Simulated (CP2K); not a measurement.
# C3H8NSi− (SMILES CN1CC[SiH-]1): IPEA1-xTB

Aim: the energy difference between two shapes of C3H8NSi− at IPEA1-xTB, from 2 runs. 

The results are computed with CP2K 2026.2.

4 further runs of the same task are left out: 3 that didn't finish, 1 set aside as unsound or not needed.

## 1. Starting point

C3H8NSi− has 13 atoms, charge -1, and is taken as a singlet. As SMILES, `CN1CC[SiH-]1`. Geometry: relaxed at GFN2-xTB.

Bond lengths: C1–N2 1.411 Å, N2–C3 1.429 Å, C3–C4 1.518 Å, N2–Si5 1.816 Å, C4–Si5 1.939 Å, C1–H6 1.108 Å, C1–H7 1.094 Å, C1–H8 1.117 Å, C3–H9 1.117 Å, C3–H10 1.114 Å, C4–H11 1.097 Å, C4–H12 1.097 Å, Si5–H13 1.511 Å. Some angles: C1–N2–C3 117.2°, C1–N2–Si5 126.5°, C3–N2–Si5 94.2°, N2–C3–C4 99.6°, C3–C4–Si5 86.7°, N2–Si5–C4 73.6°, N2–C1–H6 111.9°, N2–C1–H7 109.3°, N2–C1–H8 113.5°, N2–C3–H9 111.7°.

## 2. Energy and gradient at IPEA1-xTB

molecule.xyz

```xyz
13

C     -1.607570     0.852670     0.141830
N     -0.251930     0.544180    -0.097050
C      0.338680    -0.473160     0.714360
C      1.464110    -0.909620    -0.205650
Si     0.454750    -0.090910    -1.644250
H     -1.750750     1.363800     1.114520
H     -1.971280     1.515140    -0.648550
H     -2.271790    -0.045410     0.161940
H     -0.368870    -1.318090     0.899020
H      0.640520    -0.101030     1.719810
H      1.611390    -1.996560    -0.209970
H      2.418640    -0.448310     0.076830
H      1.294100     1.107280    -2.022830
```

calc.inp

```
&GLOBAL
   PROJECT_NAME calc
   RUN_TYPE ENERGY_FORCE
   PRINT_LEVEL MEDIUM
&END GLOBAL

&FORCE_EVAL
   METHOD QS
   &DFT
      CHARGE -1
      &QS
         METHOD XTB
         EPS_DEFAULT 1.0E-10
         &XTB
            GFN_TYPE TBLITE
            &TBLITE
               METHOD IPEA1
            &END TBLITE
            CHECK_ATOMIC_CHARGES F
         &END XTB
      &END QS
      ! cluster boundary conditions
      &POISSON
         PERIODIC NONE
         POISSON_SOLVER ANALYTIC
      &END POISSON
      ! self-consistent field
      &SCF
         SCF_GUESS ATOMIC
         EPS_SCF 1.0E-06
         MAX_SCF 150
         ADDED_MOS 4
         &DIAGONALIZATION
            ALGORITHM STANDARD
         &END DIAGONALIZATION
         &MIXING
            METHOD DIRECT_P_MIXING
            ALPHA 0.4
         &END MIXING
      &END SCF
      &PRINT
         &MOMENTS
            PERIODIC F
            REFERENCE COM
            MAX_MOMENT 1
         &END MOMENTS
         &MO ON
            ENERGIES T
            OCCUPATION_NUMBERS T
            NDIGITS 6
            &EACH
               QS_SCF 0
            &END EACH
            ADD_LAST NUMERIC
         &END MO
         &HIRSHFELD OFF
         &END HIRSHFELD
      &END PRINT
   &END DFT
   ! atoms, cell and kinds
   &SUBSYS
      &CELL
         ABC 20.7 19.5 19.7
         PERIODIC NONE
      &END CELL
      &TOPOLOGY
         COORD_FILE_NAME molecule.xyz
         COORD_FILE_FORMAT XYZ
         &CENTER_COORDINATES
         &END CENTER_COORDINATES
      &END TOPOLOGY
   &END SUBSYS
   &PRINT
      &FORCES ON
      &END FORCES
   &END PRINT
&END FORCE_EVAL
```

The run is started by

```bash
$ OMP_NUM_THREADS=1 cp2k.psmp calc.inp > calc.out
```

The program printed:

```text
CP2K| version string:                                       CP2K version 2026.2
[...]
 GLOBAL| Method name                                                        CP2K
[...]
 GLOBAL| Run type                                                   ENERGY_FORCE
[...]
                             - Atoms:                                         13
[...]
                             - Spherical basis functions:                     45
[...]
 Number of electrons:                                                         30
[...]
  *** SCF run converged in    17 steps ***
[...]
  Fermi energy:                                                -0.12584553460754
[...]
 TB_DIPOLE| Moment [Debye]         -1.53386966      -0.72459761       2.62128721
 TB_DIPOLE| Derivative [a.u.]       0.00000000       0.00000000       0.00000000
[...]
 ENERGY| Total FORCE_EVAL ( QS ) energy [hartree]            -17.669758099231956
 FORCES| Atomic forces [hartree/bohr]
 FORCES|   Atom     x               y               z               |f|
 FORCES|      1 -3.79602444E-02  1.12242619E-02  1.82971734E-02   4.36090674E-02
 FORCES|      2  2.49754878E-03  3.57199829E-03 -3.42513022E-02   3.45275053E-02
 FORCES|      3  7.95858366E-04 -2.42240518E-02  4.35714521E-02   4.98588960E-02
 FORCES|      4  9.56269973E-03 -7.57666819E-03 -1.27931443E-02   1.76781127E-02
 FORCES|      5  2.33050863E-02  3.16898117E-02 -6.59951254E-03   3.98863984E-02
 FORCES|      6  1.21197131E-03 -3.13002358E-03 -8.28656900E-03   8.94053398E-03
 FORCES|      7 -1.00387928E-03 -7.57523989E-04  3.04437760E-03   3.29391123E-03
 FORCES|      8  8.60158512E-03  7.95458536E-03 -7.57517527E-04   1.17403802E-02
 FORCES|      9  6.91854519E-03  1.00603826E-02  1.43891068E-04   1.22105802E-02
 FORCES|     10 -2.18557974E-03 -4.77924978E-03 -1.34591253E-02   1.44487384E-02
 FORCES|     11  2.71630607E-03  2.75376391E-03  3.53890436E-03   5.24264994E-03
 FORCES|     12  5.42749706E-04 -1.52044917E-03  9.45403004E-04   1.87086337E-03
 FORCES|     13 -1.50026472E-02 -2.52668373E-02  6.60596937E-03   3.01186208E-02
[...]
```

Wall time 0.24 s (1 thread of Arm Neoverse V2, shared host).

## 3. The distorted shape at the same level

molecule.xyz

```xyz
13

C     -1.664001     0.818776     0.044568
N     -0.292710     0.623202    -0.115285
C      0.256545    -0.541680     0.760322
C      1.400349    -0.852720    -0.209023
Si     0.447563     0.013438    -1.622562
H     -1.746098     1.375132     1.136155
H     -1.982488     1.604601    -0.659478
H     -2.207738     0.046968     0.096027
H     -0.373684    -1.305453     0.974832
H      0.570091    -0.135070     1.706123
H      1.636245    -1.965231    -0.082069
H      2.417008    -0.445834     0.045451
H      1.240898     1.158999    -2.097967
```

qs.inp

```
&GLOBAL
 PROJECT_NAME qs
 RUN_TYPE ENERGY_FORCE
 PRINT_LEVEL MEDIUM
&END

&FORCE_EVAL
 METHOD QS
 &DFT
  CHARGE -1
  &QS
   METHOD XTB
   EPS_DEFAULT 1.0E-10
   &XTB
    GFN_TYPE TBLITE
    &TBLITE
     METHOD IPEA1
    &END
    CHECK_ATOMIC_CHARGES F
   &END
  &END
  &POISSON
   PERIODIC NONE
   POISSON_SOLVER ANALYTIC
  &END
  &SCF
   SCF_GUESS ATOMIC
   EPS_SCF 1.0E-06
   MAX_SCF 150
   ADDED_MOS 4
   &DIAGONALIZATION
    ALGORITHM STANDARD
   &END
   &MIXING
    METHOD DIRECT_P_MIXING
    ALPHA 0.4
   &END
  &END
  &PRINT
   &MOMENTS
    PERIODIC F
    REFERENCE COM
    MAX_MOMENT 1
   &END
   &MO ON
    ENERGIES T
    OCCUPATION_NUMBERS T
    NDIGITS 6
    &EACH
     QS_SCF 0
    &END
    ADD_LAST NUMERIC
   &END
   &HIRSHFELD OFF
   &END
  &END
 &END
 &SUBSYS
  &CELL
   ABC 20.6 19.6 19.8
   PERIODIC NONE
  &END
  &TOPOLOGY
   COORD_FILE_NAME molecule.xyz
   COORD_FILE_FORMAT XYZ
   &CENTER_COORDINATES
   &END
  &END
 &END
 &PRINT
  &FORCES ON
  &END
 &END
&END
```

The run is started by

```bash
$ OMP_NUM_THREADS=1 cp2k.psmp -i qs.inp -o qs.out
```

The program printed:

```text
CP2K| version string:                                       CP2K version 2026.2
[...]
 GLOBAL| Method name                                                        CP2K
[...]
 GLOBAL| Run type                                                   ENERGY_FORCE
[...]
                             - Atoms:                                         13
[...]
                             - Spherical basis functions:                     45
[...]
 Number of electrons:                                                         30
[...]
  *** SCF run converged in    17 steps ***
[...]
  Fermi energy:                                                -0.12630270181004
[...]
 TB_DIPOLE| Moment [Debye]         -1.69260071      -1.08198370       2.91557713
 TB_DIPOLE| Derivative [a.u.]       0.00000000       0.00000000       0.00000000
[...]
 ENERGY| Total FORCE_EVAL ( QS ) energy [hartree]            -17.613380110482186
 FORCES| Atomic forces [hartree/bohr]
 FORCES|   Atom     x               y               z               |f|
 FORCES|      1  6.95739943E-02  2.27025982E-01  7.83369904E-02   2.50036040E-01
 FORCES|      2  3.02330783E-02 -5.83566248E-02  1.67323255E-03   6.57444628E-02
 FORCES|      3  5.96910890E-02  1.05191621E-01 -3.79611601E-02   1.26764951E-01
 FORCES|      4  4.07735863E-02 -5.43507074E-02  1.49012008E-02   6.95595465E-02
 FORCES|      5  1.18704915E-02  7.55780405E-03 -1.59183900E-02   2.12467435E-02
 FORCES|      6 -1.03097849E-02 -2.83587271E-02 -5.56797703E-02   6.33304500E-02
 FORCES|      7 -6.55241623E-03 -1.24982590E-02  2.20036222E-03   1.42822348E-02
 FORCES|      8 -1.08927746E-01 -1.53932838E-01  3.94368555E-04   1.88575523E-01
 FORCES|      9 -5.45665263E-02 -5.65515709E-02  1.87656133E-03   7.86072989E-02
 FORCES|     10  5.64981672E-03  7.49426995E-03  1.26768998E-02   1.57730245E-02
 FORCES|     11 -9.59370280E-03  2.53024700E-02 -1.95506402E-02   3.33838532E-02
 FORCES|     12 -2.21157437E-02  6.52036066E-03  5.74891584E-03   2.37628124E-02
 FORCES|     13 -5.72613667E-03 -1.50437805E-02  1.13014292E-02   1.96678996E-02
[...]
```

Wall time 0.24 s (1 thread of Arm Neoverse V2, shared host).

## 4. Outcome

Level: IPEA1-xTB.

```
                                 quantity         value
                first shape: total energy  -17.66976 Eh
                 first shape: HOMO energy      -5.55 eV
                 first shape: LUMO energy      -2.53 eV
               first shape: HOMO–LUMO gap       3.02 eV
    first shape: largest force on an atom    2.564 eV/Å
            distorted shape: total energy  -17.61338 Eh
             distorted shape: HOMO energy      -5.49 eV
             distorted shape: LUMO energy      -2.54 eV
           distorted shape: HOMO–LUMO gap       2.95 eV
distorted shape: largest force on an atom   12.857 eV/Å
   energy change with the atoms displaced      1.534 eV
```

With the atoms displaced the energy rises by 1.53 eV (148 kJ/mol). The first shape isn't relaxed at this level, so the change isn't measured from a minimum. The largest force (first shape) is 2.56 eV/Å: the shape isn't a stationary point for this species at this level.
